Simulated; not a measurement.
# C3H7I (1-iodopropane) at PBE/def2-SVP (core potential)

Aim: the electronic atomisation energy of C3H7I (1-iodopropane) at PBE/def2-SVP (core potential), from 4 runs. 

Program for the calculation: unnamed code.

## (1) The structure to begin with

C3H7I: 11 atoms, total charge 0, spin state singlet. SMILES: `CCCI`. The coordinates come from a PBE0-D4/def2-TZVP relaxation.

Bond lengths: C1–C2 1.517 Å, C2–C3 1.510 Å, C3–I4 2.153 Å, C1–H5 1.092 Å, C1–H6 1.092 Å, C1–H7 1.094 Å, C2–H8 1.094 Å, C2–H9 1.098 Å, C3–H10 1.089 Å, C3–H11 1.087 Å. Some angles: C1–C2–C3 114.5°, C2–C3–I4 113.1°, C1–C2–H8 110.4°, C1–C2–H9 109.5°, C3–C2–H8 109.5°, C3–C2–H9 106.4°, C2–C1–H5 110.9°, C2–C1–H6 111.1°, C2–C1–H7 111.1°, C2–C3–H10 112.4°.

## (2) A single-point energy at PBE/def2-SVP (core potential)

in.yaml reads:

```yaml
crystal:
  periodic: [false, false, false]
  atoms:
    - symbol: C
      position_ang: [-0.125200, 1.299500, -0.133500]
    - symbol: C
      position_ang: [0.263600, -0.096100, -0.582400]
    - symbol: C
      position_ang: [0.133400, -1.155500, 0.486200]
    - symbol: I
      position_ang: [-1.903200, -1.498100, 1.094200]
    - symbol: H
      position_ang: [0.037200, 2.024800, -0.933000]
    - symbol: H
      position_ang: [-1.178800, 1.342200, 0.150800]
    - symbol: H
      position_ang: [0.467000, 1.614400, 0.730200]
    - symbol: H
      position_ang: [-0.318100, -0.389200, -1.461100]
    - symbol: H
      position_ang: [1.316300, -0.099900, -0.895100]
    - symbol: H
      position_ang: [0.654300, -0.885400, 1.403800]
    - symbol: H
      position_ang: [0.478900, -2.129600, 0.148100]
basis:
  gaussian: {orbitals: def2-SVP}
hamiltonian: {xc: {name: PBE}}
accuracy: high
output: {orbitals: {seedname: orbitals}}
```

Started as:

```
dft run in.yaml --threads 1 --pin off --max-ram 3480MiB --events-out events.jsonl --progress --plain --runs-dir runs
```

The log of the run:

```text
Warning: RAYON_NUM_THREADS=1 ignored (pool sized by the plan → 1); use --threads N
Functional definition: PBE
  name "PBE"
  parameter kappa = 0.804
  parameter beta = 0.06672455060314922
  exchange = pbe_x(kappa = kappa, mu = beta*pi^2/3)
  correlation = pbe_c(beta = beta)
2617 factors; integrals over basis functions are off by at most 3.4e-9 eV
mean field evaluation 1: about -11306.9242 eV, gradient 6.7e1 eV
mean field evaluation 2: about -11281.7801 eV, gradient 1.1e2 eV
mean field evaluation 4: about -11318.6695 eV, gradient 8.7e0 eV
mean field evaluation 8: about -11318.8749 eV, gradient 3.8e-1 eV
mean field evaluation 16: about -11318.8753 eV, gradient 1.4e-5 eV
mean field -11318.87525060 eV, -415.9609932502 hartree, gradient 6.8e-8 eV, S^2 0.000000; 0 other end points of the search recorded, 0 dependent functions left out
reference -11318.87525380 eV, -415.9609933679 hartree; 25, 25 occupied and 78, 78 virtual orbitals, 2617 factors
Total energy: -11318.87525380 eV, -415.9609933679 hartree
```

It took 12 s on 1 thread of Arm Neoverse V2, shared host; peak memory 0.32 GiB.

## (3) The C atom at the same level

run.yaml reads:

```yaml
crystal:
  periodic: [false, false, false]
  atoms:
    - {symbol: C, position_ang: [0.000000, 0.000000, 0.000000]}
basis:
  gaussian:
    orbitals: def2-SVP
magnetization:
  spin_polarized: true
  initial_magnetization: 2
hamiltonian:
  xc: pbe
accuracy: high
```

Run the same way, it converges to -37.75124 Eh (log not shown).

## (4) The H atom

run.yaml reads:

```yaml
basis:
  gaussian: {orbitals: def2-SVP}
crystal:
  periodic: [false, false, false]
  atoms:
    - {symbol: H, position_ang: [0.000000, 0.000000, 0.000000]}
magnetization: {spin_polarized: true, initial_magnetization: 1}
hamiltonian: {xc: {name: PBE}}
accuracy: high
```

Started as:

```
dft run run.yaml --threads 1 --pin off --max-ram 3480MiB --events-out events.jsonl --progress --plain --runs-dir runs
```

The log of the run:

```text
Warning: RAYON_NUM_THREADS=1 ignored (pool sized by the plan → 1); use --threads N
Functional definition: PBE
  name "PBE"
  parameter kappa = 0.804
  parameter beta = 0.06672455060314922
  exchange = pbe_x(kappa = kappa, mu = beta*pi^2/3)
  correlation = pbe_c(beta = beta)
15 factors; integrals over basis functions are off by at most 8.9e-10 eV
mean field evaluation 1: about -13.5665 eV, gradient 4.0e-1 eV
mean field evaluation 2: about -13.5663 eV, gradient 4.0e-1 eV
mean field evaluation 4: about -13.5684 eV, gradient 5.7e-6 eV
mean field evaluation 8: about -13.5684 eV, gradient 2.0e-10 eV
mean field -13.56839668 eV, -0.4986293811 hartree, gradient 1.3e-10 eV, S^2 0.750000; 0 other end points of the search recorded, 0 dependent functions left out
reference -13.56839849 eV, -0.4986294476 hartree; 1, 0 occupied and 4, 5 virtual orbitals, 15 factors
Total energy: -13.56839849 eV, -0.4986294476 hartree
```

It took 0.12 s on 1 thread of Arm Neoverse V2, shared host.

## (5) The I atom at the same level

job.yaml reads:

```yaml
basis:
  gaussian:
    orbitals: def2-SVP
crystal:
  periodic: [false, false, false]
  atoms:
    - {symbol: I, position_ang: [0.000000, 0.000000, 0.000000]}
magnetization:
  spin_polarized: true
  initial_magnetization: 1
hamiltonian:
  xc: pbe
accuracy: high
```

Run the same way, it converges to -297.65577 Eh (log not shown).

## (6) Results

Level: PBE/def2-SVP (core potential).

| quantity | value |
| --- | --- |
| molecule: total energy | -415.96099 Eh |
| molecule: HOMO energy | -5.88 eV |
| molecule: LUMO energy | -1.39 eV |
| molecule: HOMO–LUMO gap | 4.50 eV |
| C atom: total energy | -37.75124 Eh |
| C atom: ⟨S²⟩ | 2.002 |
| H atom: total energy | -0.49863 Eh |
| H atom: ⟨S²⟩ | 0.750 |
| I atom: total energy | -297.65577 Eh |
| I atom: ⟨S²⟩ | 0.751 |
| electronic atomisation energy | 42.480 eV |

What this shows: Taking the molecule apart into free atoms costs 42.48 eV (980 kcal/mol), before zero-point energy and without spin-orbit coupling.
